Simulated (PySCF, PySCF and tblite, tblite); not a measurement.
**C4H6F2S: a path driven as ring inversion, and NMR exchange**

Aim: the barrier and rate of ring inversion in C4H6F2S (`FC1(F)CCSC1`), and what it does to NMR lines.

Programs: PySCF 2.14.0 with density-fitted response routines of our own, and tblite 0.8.0. All values are computed, except where a source is named. Atoms count from 0 throughout.

### Step 1. The starting structure

13 atoms, charge 0, multiplicity 1; geometry from: force field or distance geometry start.

Bonds of the start (Å): C1–C3 1.52, C1–C6 1.52, C1–F2 1.33, C3–C4 1.53, C3–H7 1.10, C3–H8 1.09, C4–H10 1.10, C4–H9 1.09, C4–S5 1.82, C6–H11 1.09, C6–H12 1.11, F0–C1 1.36, S5–C6 1.82.

### Step 2. GFN2-xTB relaxation, start minimum

The job: settings as JSON, then the geometry in Å.

```
{"job": {"xc": "GFN2-xTB", "basis": "xTB", "kind": "relax"}, "charge": 0, "multiplicity": 1}
F     -0.815300     0.902200     1.464600
C     -0.727300     0.673300     0.124500
F     -1.391800     1.651600    -0.490900
C      0.732000     0.690500    -0.288900
C      1.334700    -0.591700     0.288600
S      0.077200    -1.869700    -0.020900
C     -1.297800    -0.689300    -0.215100
H      1.256300     1.568000     0.119100
H      0.827000     0.713200    -1.372000
H      1.503800    -0.508200     1.363300
H      2.277000    -0.847200    -0.208900
H     -1.653600    -0.727800    -1.245100
H     -2.126700    -0.964400     0.464000
```

The run is started by

```
> OMP_NUM_THREADS=1 python ens_run.py task.json out
```

One launch serves the whole session.

The log of the run:

```text
step      E/eV     max force
  0    -662.44577    1.023
  1    -662.48240    0.338
  2    -662.48919    0.201
  3    -662.49331    0.163
  4    -662.49654    0.159
  5    -662.49837    0.095
  6    -662.49949    0.096
  7    -662.50042    0.094
  8    -662.50119    0.071
  9    -662.50166    0.058
 10    -662.50194    0.045
 11    -662.50221    0.046
 12    -662.50259    0.055
 13    -662.50302    0.060
 14    -662.50341    0.069
 15    -662.50380    0.072
 16    -662.50427    0.070
 17    -662.50490    0.077
 18    -662.50554    0.066
 19    -662.50602    0.065
 20    -662.50643    0.063
 21    -662.50695    0.066
 22    -662.50771    0.095
 23    -662.50866    0.095
 24    -662.50963    0.070
 25    -662.51050    0.088
 26    -662.51128    0.082
 27    -662.51204    0.080
 28    -662.51266    0.062
 29    -662.51305    0.056
 30    -662.51333    0.050
 31    -662.51358    0.039
 32    -662.51379    0.035
 33    -662.51397    0.031
 34    -662.51411    0.034
 35    -662.51421    0.034
 36    -662.51431    0.027
 37    -662.51440    0.019
 38    -662.51446    0.020
 39    -662.51450    0.020
 40    -662.51454    0.014
 41    -662.51456    0.010
 42    -662.51457    0.010
 43    -662.51458    0.011
 44    -662.51460    0.011
 45    -662.51463    0.012
 46    -662.51466    0.013
 47    -662.51468    0.013
 48    -662.51470    0.013
 49    -662.51472    0.012
 50    -662.51475    0.015
 51    -662.51478    0.013
 52    -662.51480    0.010
 53    -662.51481    0.007
 54    -662.51482    0.009
 55    -662.51482    0.006
 56    -662.51482    0.003
 57    -662.51483    0.003
```

Hardware: 1 thread of Intel Xeon Platinum 8488C, shared host.

The energy fell by 0.069 eV, and the atoms moved 0.16 Å (root mean square).

### Step 3. Relaxed scan, ring torsion 4 driven

The job: settings as JSON, then the geometry in Å.

```
{"job": {"xc": "GFN2-xTB", "basis": "xTB", "coordinate": [["t", [5, 6, 1, 3], 1.0]], "kind": "drive"}, "charge": 0, "multiplicity": 1}
F     -0.918046     1.058348     1.369840
C     -0.711309     0.685790     0.073350
F     -1.387679     1.612968    -0.659761
C      0.779319     0.706781    -0.248412
C      1.330925    -0.608666     0.263080
S      0.126200    -1.866827    -0.288176
C     -1.279984    -0.710995    -0.166702
H      1.254223     1.567150     0.223555
H      0.888167     0.782162    -1.331536
H      1.381636    -0.627298     1.352176
H      2.300582    -0.859389    -0.157864
H     -1.836278    -0.734868    -1.102624
H     -1.932146    -1.004669     0.655345
```

The log of the run:

```text
point  coordinate     E/eV
  0      7.800     -662.51271
  1      0.100     -662.50760
  2     -7.500     -662.50191
  3    -15.200     -662.49280
```

The highest point is number 3, 0.5 kcal/mol above the first.

### Step 4. Relaxed scan, ring torsion 1 driven

The job: settings as JSON, then the geometry in Å.

```
{"job": {"xc": "GFN2-xTB", "basis": "xTB", "coordinate": [["t", [1, 3, 4, 5], 1.0]], "kind": "drive"}, "charge": 0, "multiplicity": 1}
F     -0.911472     1.062542     1.364038
C     -0.707778     0.688465     0.067535
F     -1.381371     1.617477    -0.665716
C      0.782569     0.703849    -0.255611
C      1.330122    -0.612120     0.258750
S      0.120575    -1.867853    -0.287685
C     -1.281523    -0.706553    -0.170859
H      1.260726     1.563761     0.213960
H      0.890457     0.775730    -1.339027
H      1.382550    -0.627887     1.347776
H      2.298128    -0.867908    -0.162814
H     -1.836974    -0.730334    -1.107311
H     -1.935413    -0.996540     0.651019
```

The log of the run:

```text
point  coordinate     E/eV
  0     30.400     -662.47771
  1     15.100     -662.44464
  2     -0.000     -662.42818
  3    -15.200     -662.44280
  4    -30.200     -662.47740
  5    -44.800     -662.51461
```

The highest point is number 2, 1.1 kcal/mol above the first.

### Step 5. Nudged elastic band, leg 1

The job: settings as JSON, then the geometry in Å.

```
{"job": {"xc": "GFN2-xTB", "basis": "xTB", "kind": "neb"}, "charge": 0, "multiplicity": 1}
F     -0.918046     1.058348     1.369840
C     -0.711309     0.685790     0.073350
F     -1.387679     1.612968    -0.659761
C      0.779319     0.706781    -0.248412
C      1.330925    -0.608666     0.263080
S      0.126200    -1.866827    -0.288176
C     -1.279984    -0.710995    -0.166702
H      1.254223     1.567150     0.223555
H      0.888167     0.782162    -1.331536
H      1.381636    -0.627298     1.352176
H      2.300582    -0.859389    -0.157864
H     -1.836278    -0.734868    -1.102624
H     -1.932146    -1.004669     0.655345
```

The log of the run:

```text
image   E - E0 / eV
  0       0.0000
  1       0.0214
  2       0.0073
  3       0.0706
  4       0.0726
  5       0.0267
  6       0.0000
```

Hardware: 1 thread of Intel Xeon Platinum 8488C, shared host.

The highest point is number 4, 1.7 kcal/mol above the first.

### Step 6. Saddle search, leg 1

The job: settings as JSON, then the geometry in Å.

```
{"job": {"xc": "GFN2-xTB", "basis": "xTB", "kind": "saddle"}, "charge": 0, "multiplicity": 1}
F     -1.219420     1.241000     1.202676
C     -0.769555     0.699107     0.037254
F     -1.328047     1.477988    -0.934830
C      0.762193     0.756035    -0.022708
C      1.334348    -0.654783     0.104147
S      0.005673    -1.738384     0.736811
C     -1.249191    -0.738753    -0.101757
H      1.108664     1.396442     0.788122
H      1.052652     1.210811    -0.970488
H      2.159609    -0.708291     0.809140
H      1.658555    -1.049690    -0.858525
H     -1.297486    -1.003887    -1.158933
H     -2.217997    -0.887594     0.369091
```

The log of the run:

```text
step      E/eV     max force
  0    -662.44221   0.0199
  1    -662.43453   0.0650
  2    -662.43915   0.0253
  3    -662.43624   0.0261
  4    -662.43370   0.0265
  5    -662.43161   0.0314
  6    -662.43009   0.0163
  7    -662.42871   0.0420
  8    -662.42946   0.0071
  9    -662.42885   0.0139
 10    -662.42862   0.0161
 11    -662.42863   0.0000
lowest wavenumbers (cm-1): -98.5 99.1 295.2 336.2 404.5 454.3
```

Point group C1; 1 imaginary mode, 98i cm⁻¹, carried by C4, H9, H10, C3. Steps downhill from it reached both ends.

### Step 7. DFT refinement, start: B3LYP-D3(BJ)/def2-SVP

The job: settings as JSON, then the geometry in Å.

```
{"job": {"xc": "B3LYP", "basis": "def2-SVP", "kind": "refine"}, "charge": 0, "multiplicity": 1}
F     -0.918046     1.058348     1.369840
C     -0.711309     0.685790     0.073350
F     -1.387679     1.612968    -0.659761
C      0.779319     0.706781    -0.248412
C      1.330925    -0.608666     0.263080
S      0.126200    -1.866827    -0.288176
C     -1.279984    -0.710995    -0.166702
H      1.254223     1.567150     0.223555
H      0.888167     0.782162    -1.331536
H      1.381636    -0.627298     1.352176
H      2.300582    -0.859389    -0.157864
H     -1.836278    -0.734868    -1.102624
H     -1.932146    -1.004669     0.655345
```

The log of the run:

```text
step      E/eV     max force
  0    -20505.42600   0.5710
  1    -20505.47362   0.1101
  2    -20505.48152   0.2400
  3    -20505.48546   0.1352
  4    -20505.48822   0.0833
  5    -20505.48860   0.0665
  6    -20505.48890   0.0186
  7    -20505.48893   0.0134
```

Run time: 76 s. Hardware: 1 thread of Intel Xeon Platinum 8488C, shared host; peak memory 0.63 GiB.

The energy fell by 0.063 eV, and the atoms moved 0.16 Å (root mean square).

DFT refinement, saddle of leg 1: B3LYP-D3(BJ)/def2-SVP:

The job: settings as JSON, then the geometry in Å.

```
{"job": {"xc": "B3LYP", "basis": "def2-SVP", "kind": "refine"}, "charge": 0, "multiplicity": 1}
F     -1.121539     1.140760     1.310480
C     -0.764095     0.691974     0.076529
F     -1.374473     1.553621    -0.788548
C      0.756014     0.737643    -0.097804
C      1.351081    -0.645783     0.160289
S     -0.009376    -1.800232     0.585609
C     -1.270353    -0.724457    -0.144056
H      1.160945     1.480240     0.589889
H      0.959990     1.065404    -1.117982
H      2.038793    -0.652055     1.002695
H      1.861043    -1.037498    -0.718745
H     -1.365883    -0.917627    -1.213482
H     -2.222147    -0.891990     0.355126
```

The log of the run:

```text
step      E/eV     max force
  0    -20505.34355   0.5503
  1    -20505.37621   0.1758
  2    -20505.37905   0.0329
  3    -20505.37805   0.0520
  4    -20505.37694   0.0941
  5    -20505.37774   0.0212
  6    -20505.37776   0.0170
  7    -20505.37775   0.0057
```

Run time: 78 s. Hardware: 1 thread of Intel Xeon Platinum 8488C, shared host; peak memory 0.62 GiB.

Relaxing gained 0.034 eV and moved the atoms by 0.09 Å on average (rms).

### Step 8. Shieldings, start: CAM-B3LYP/pcSseg-1

The job: settings as JSON, then the geometry in Å.

```
{"job": {"kind": "nmr", "xc": "CAM-B3LYP", "basis": "pcSseg-1", "pop": false}, "charge": 0, "multiplicity": 1}
F     -0.825501     0.898132     1.461066
C     -0.716101     0.670463     0.115101
F     -1.420616     1.656742    -0.504114
C      0.753236     0.694952    -0.272526
C      1.347315    -0.592205     0.284192
S      0.085090    -1.911484    -0.035404
C     -1.294107    -0.704936    -0.213985
H      1.232934     1.599847     0.129621
H      0.815426     0.717023    -1.371112
H      1.520159    -0.509301     1.366997
H      2.286887    -0.878843    -0.206632
H     -1.671308    -0.703139    -1.246130
H     -2.117802    -0.936765     0.475200
```

The log of the run:

```text
coarse grid: 11864 points
cycle   1  E = -753.5799230052  dE =  1.026e+00  |g| = 7.715e-01  |ddm| = 3.178e+00
cycle   2  E = -753.5384273222  dE =  4.150e-02  |g| = 9.993e-01  |ddm| = 1.031e+00
cycle   3  E = -753.6884020587  dE = -1.500e-01  |g| = 5.296e-02  |ddm| = 5.423e-01
cycle   4  E = -753.6888940822  dE = -4.920e-04  |g| = 2.673e-02  |ddm| = 6.642e-02
cycle   5  E = -753.6890420275  dE = -1.479e-04  |g| = 4.719e-03  |ddm| = 2.474e-02
cycle   6  E = -753.6890478436  dE = -5.816e-06  |g| = 1.147e-03  |ddm| = 6.054e-03
final grid: 112024 points
cycle   7  E = -753.7527313084  dE = -2.566e-05  |g| = 5.352e-03  |ddm| = 1.317e-02
cycle   8  E = -753.7527291121  dE =  2.196e-06  |g| = 6.693e-03  |ddm| = 7.164e-03
cycle   9  E = -753.7527363577  dE = -7.246e-06  |g| = 3.068e-04  |ddm| = 3.834e-03
cycle  10  E = -753.7527363719  dE = -1.419e-08  |g| = 1.614e-04  |ddm| = 3.289e-04
cycle  11  E = -753.7527363774  dE = -5.497e-09  |g| = 3.083e-05  |ddm| = 1.269e-04
cycle  12  E = -753.7527363776  dE = -2.033e-10  |g| = 7.060e-06  |ddm| = 4.278e-05
converged SCF energy = -753.7527363776

GIAO shielding tensors (ppm)
atom      isotropic    diamagn.    paramagn.     s11        s22        s33       span
  0 F      290.203     475.991    -185.788    228.025    291.058    351.525    123.500
  1 C       45.234     241.537    -196.303     31.822     47.510     56.370     24.548
  2 F      299.260     473.211    -173.951    180.805    327.227    389.748    208.944
  3 C      141.164     249.480    -108.316    120.693    143.576    159.222     38.529
  4 C      150.076     248.496     -98.420    122.210    155.258    172.759     50.549
  5 S      503.118    1054.499    -551.382    272.797    440.701    795.854    523.058
  6 C      140.264     250.964    -110.699    114.221    137.942    168.629     54.408
  7 H       29.229      29.287      -0.058     25.450     26.981     35.257      9.807
  8 H       29.421      30.225      -0.804     25.714     27.683     34.867      9.153
  9 H       28.354      29.531      -1.177     23.823     25.983     35.257     11.434
 10 H       28.831      28.681       0.150     23.952     26.057     36.484     12.532
 11 H       28.425      29.536      -1.111     23.398     27.170     34.707     11.309
 12 H       28.270      28.612      -0.342     24.143     26.500     34.167     10.025
```

Wall time 19 s (1 thread of Intel Xeon Platinum 8488C, shared host); peak memory 0.8 GiB.

This run: HOMO -8.07 eV, LUMO 1.63 eV; dipole 1.54 D.

### Step 9. Shieldings, saddle of leg 1: CAM-B3LYP/pcSseg-1

The job: settings as JSON, then the geometry in Å.

```
{"job": {"kind": "nmr", "xc": "CAM-B3LYP", "basis": "pcSseg-1", "pop": false}, "charge": 0, "multiplicity": 1}
F     -1.156789     1.148020     1.290072
C     -0.774320     0.701294     0.058395
F     -1.369805     1.529391    -0.849863
C      0.755517     0.751974    -0.064642
C      1.340495    -0.660065     0.139663
S     -0.019950    -1.755497     0.740580
C     -1.253555    -0.734274    -0.129544
H      1.128086     1.464384     0.684087
H      1.005525     1.143237    -1.060818
H      2.143923    -0.684081     0.887830
H      1.742333    -1.063872    -0.801569
H     -1.291482    -0.968248    -1.205207
H     -2.249977    -0.872261     0.311018
```

The log of the run:

```text
coarse grid: 11864 points
cycle   1  E = -753.5753595048  dE =  1.015e+00  |g| = 7.741e-01  |ddm| = 3.178e+00
cycle   2  E = -753.5329311714  dE =  4.243e-02  |g| = 1.005e+00  |ddm| = 1.023e+00
cycle   3  E = -753.6845726444  dE = -1.516e-01  |g| = 5.207e-02  |ddm| = 5.332e-01
cycle   4  E = -753.6850566917  dE = -4.840e-04  |g| = 2.658e-02  |ddm| = 6.399e-02
cycle   5  E = -753.6852048907  dE = -1.482e-04  |g| = 4.779e-03  |ddm| = 2.402e-02
cycle   6  E = -753.6852109042  dE = -6.013e-06  |g| = 1.217e-03  |ddm| = 6.220e-03
final grid: 112024 points
cycle   7  E = -753.7491604239  dE = -2.583e-05  |g| = 4.859e-03  |ddm| = 1.375e-02
cycle   8  E = -753.7491587260  dE =  1.698e-06  |g| = 6.011e-03  |ddm| = 6.806e-03
cycle   9  E = -753.7491649088  dE = -6.183e-06  |g| = 3.131e-04  |ddm| = 3.512e-03
cycle  10  E = -753.7491649235  dE = -1.470e-08  |g| = 1.644e-04  |ddm| = 3.366e-04
cycle  11  E = -753.7491649290  dE = -5.494e-09  |g| = 3.705e-05  |ddm| = 1.309e-04
cycle  12  E = -753.7491649293  dE = -3.029e-10  |g| = 7.188e-06  |ddm| = 4.778e-05
converged SCF energy = -753.7491649293

GIAO shielding tensors (ppm)
atom      isotropic    diamagn.    paramagn.     s11        s22        s33       span
  0 F      276.531     474.765    -198.234    210.913    269.982    348.698    137.785
  1 C       43.225     241.682    -198.457     27.211     48.779     53.685     26.474
  2 F      291.016     473.461    -182.445    176.531    322.487    374.029    197.498
  3 C      141.734     248.597    -106.863    114.935    137.661    172.604     57.668
  4 C      150.631     248.014     -97.383    116.977    160.643    174.271     57.294
  5 S      483.873    1054.573    -570.700    272.727    396.669    782.222    509.495
  6 C      136.637     251.136    -114.499    111.306    136.936    161.669     50.362
  7 H       28.929      29.208      -0.279     24.702     28.006     34.078      9.377
  8 H       29.221      29.929      -0.708     24.498     28.345     34.819     10.320
  9 H       28.758      28.688       0.070     23.933     25.870     36.472     12.538
 10 H       28.343      29.269      -0.926     22.589     26.840     35.600     13.012
 11 H       28.468      29.917      -1.450     23.301     27.513     34.588     11.287
 12 H       28.521      28.639      -0.117     24.687     26.166     34.712     10.025
```

It took 19 s on 1 thread of Intel Xeon Platinum 8488C, shared host; peak memory 0.8 GiB.

Key values: HOMO -8.12 eV, LUMO 1.55 eV; dipole 2.09 D.

### Step 10. Kinetics and line shapes

The job: settings as JSON, then the geometry in Å.

```
{"job": {"smiles": "FC1(F)CCSC1", "charge": 0, "mult": 1, "motion": "ring", "what": "5-membered ring", "atoms": [1, 3, 4, 5, 6], "ring": [1, 3, 4, 5, 6], "study": "path", "level": {"kind": "nmr", "xc": "CAM-B3LYP", "basis": "pcSseg-1"}, "fields": [100, 270, 700], "first": 3, "seed": 725, "refine": {"xc": "B3LYP", "basis": "def2-SVP"}, "kind": "path"}, "charge": 0, "multiplicity": 1}
F     -0.918046     1.058348     1.369840
C     -0.711309     0.685790     0.073350
F     -1.387679     1.612968    -0.659761
C      0.779319     0.706781    -0.248412
C      1.330925    -0.608666     0.263080
S      0.126200    -1.866827    -0.288176
C     -1.279984    -0.710995    -0.166702
H      1.254223     1.567150     0.223555
H      0.888167     0.782162    -1.331536
H      1.381636    -0.627298     1.352176
H      2.300582    -0.859389    -0.157864
H     -1.836278    -0.734868    -1.102624
H     -1.932146    -1.004669     0.655345
```

The log of the run:

```text
stationary points (kcal/mol above the start)
  n  kind          group   xTB      DFT    lowest mode
  0  minimum      C1       0.00     0.00      48.6
  1  saddle       C1       1.99     2.26     -98.5
  2  minimum      C1       0.00     0.00      46.4

GFN2-xTB energies: T/K, barrier G, reaction G (kcal/mol), k forward, k back (1/s)
 150.00     2.05    -0.00   6.55e+09   6.46e+09
 200.00     2.13    -0.01   3.95e+10    3.9e+10
 250.00     2.22    -0.01   1.18e+11   1.17e+11
 298.15     2.33    -0.01   2.43e+11   2.39e+11
 350.00     2.46    -0.01   4.25e+11   4.19e+11
 400.00     2.59    -0.01   6.38e+11    6.3e+11
 500.00     2.89    -0.01   1.14e+12   1.12e+12

B3LYP-D3(BJ)/def2-SVP energies: T/K, barrier G, reaction G (kcal/mol), k forward, k back (1/s)
 150.00     2.62    -0.01   9.47e+08   9.31e+08
 200.00     2.70    -0.01   9.27e+09   9.12e+09
 250.00     2.80    -0.01   3.71e+10   3.65e+10
 298.15     2.91    -0.01   9.18e+10   9.04e+10
 350.00     3.04    -0.01   1.86e+11   1.83e+11
 400.00     3.17    -0.01   3.09e+11   3.05e+11
 500.00     3.46    -0.01   6.38e+11   6.29e+11

CAM-B3LYP/pcSseg-1 + D3(BJ) energies: T/K, barrier G, reaction G (kcal/mol), k forward, k back (1/s)
 150.00     2.32    -0.01   2.59e+09   2.55e+09
 200.00     2.40    -0.01   1.97e+10   1.94e+10
 250.00     2.50    -0.01   6.79e+10   6.68e+10
 298.15     2.61    -0.01   1.52e+11    1.5e+11
 350.00     2.74    -0.01   2.86e+11   2.81e+11
 400.00     2.87    -0.01   4.51e+11   4.44e+11
 500.00     3.16    -0.01   8.63e+11   8.51e+11
```

Barriers by level (kcal/mol; entropies in cal/(mol K)). Zero-point and thermal terms come from xTB in every row. ΔG‡ leaves symmetry out; the rate counts equivalent paths (a factor of 2); effective ΔG‡, where given, is the barrier that would give that rate by Eyring's equation alone:

| level | ΔE‡ | with zero-point | ΔH‡ | ΔS‡ | ΔG‡ (298 K) | ΔE of reaction | k at 298 K (1/s) | effective ΔG‡ |
| --- | --- | --- | --- | --- | --- | --- | --- | --- |
| GFN2-xTB | 1.99 | 1.92 | 1.47 | -2.9 | 2.33 | 0.00 | 2.4e+11 | 1.92 |
| B3LYP-D3(BJ)/def2-SVP | 2.56 | 2.49 | 2.05 | -2.9 | 2.91 | 0.00 | 9.2e+10 | 2.50 |
| CAM-B3LYP/pcSseg-1 + D3(BJ) | 2.26 | 2.19 | 1.75 | -2.9 | 2.61 | 0.00 | 1.5e+11 | 2.20 |

Sites that the driver pairs across this motion, and where their lines would merge (no couplings; faster rotations, inversion at nitrogen or exchange between molecules can average them sooner):

| nucleus | sites: shielding (ppm) | proton frequency (MHz) | spread (Hz) | coalescence (K) | lines at 298 K |
| --- | --- | --- | --- | --- | --- |
| ¹⁹F | F0: 290.2; F2: 299.3 | 100 | 853 | 54 | 1 |
| ¹⁹F | F0: 290.2; F2: 299.3 | 270 | 2302 | 56 | 1 |
| ¹⁹F | F0: 290.2; F2: 299.3 | 700 | 5968 | 59 | 1 |
| ¹H | H9: 28.35; H10: 28.83 | 100 | 48 | 47 | 1 |
| ¹H | H9: 28.35; H10: 28.83 | 270 | 129 | 49 | 1 |
| ¹H | H9: 28.35; H10: 28.83 | 700 | 334 | 51 | 1 |
| ¹H | H7: 29.23; H8: 29.42 | 100 | 19 | 46 | 1 |
| ¹H | H7: 29.23; H8: 29.42 | 270 | 52 | 47 | 1 |
| ¹H | H7: 29.23; H8: 29.42 | 700 | 134 | 49 | 1 |
| ¹H | H11: 28.43; H12: 28.27 | 100 | 16 | 45 | 1 |
| ¹H | H11: 28.43; H12: 28.27 | 270 | 42 | 47 | 1 |
| ¹H | H11: 28.43; H12: 28.27 | 700 | 109 | 49 | 1 |

### Step 11. Summary of results

```
                             quantity                              value
barrier (CAM-B3LYP/pcSseg-1 + D3(BJ))   ΔE‡ 2.3, ΔG‡(298 K) 2.6 kcal/mol
                   barrier (GFN2-xTB)                   ΔE‡ 2.0 kcal/mol
                        rate at 298 K                        1.5e+11 s⁻¹
                      end of the path  the start, renumbered or mirrored
                coalescence of ¹⁹F F0                    59 K at 700 MHz
```

In words: The barrier is 2.3 kcal/mol at the DFT level (xTB: 2.0); with thermal terms and the count of paths the DFT value gives a rate of 1.5e+11 s⁻¹ at 298 K. An error of 1.4 kcal/mol changes that rate tenfold. The ¹⁹F lines of F0 and its partners, 5968 Hz apart at 700 MHz, merge at 59 K, so by this path alone the exchange at 298 K is fast for them; other paths were not followed.
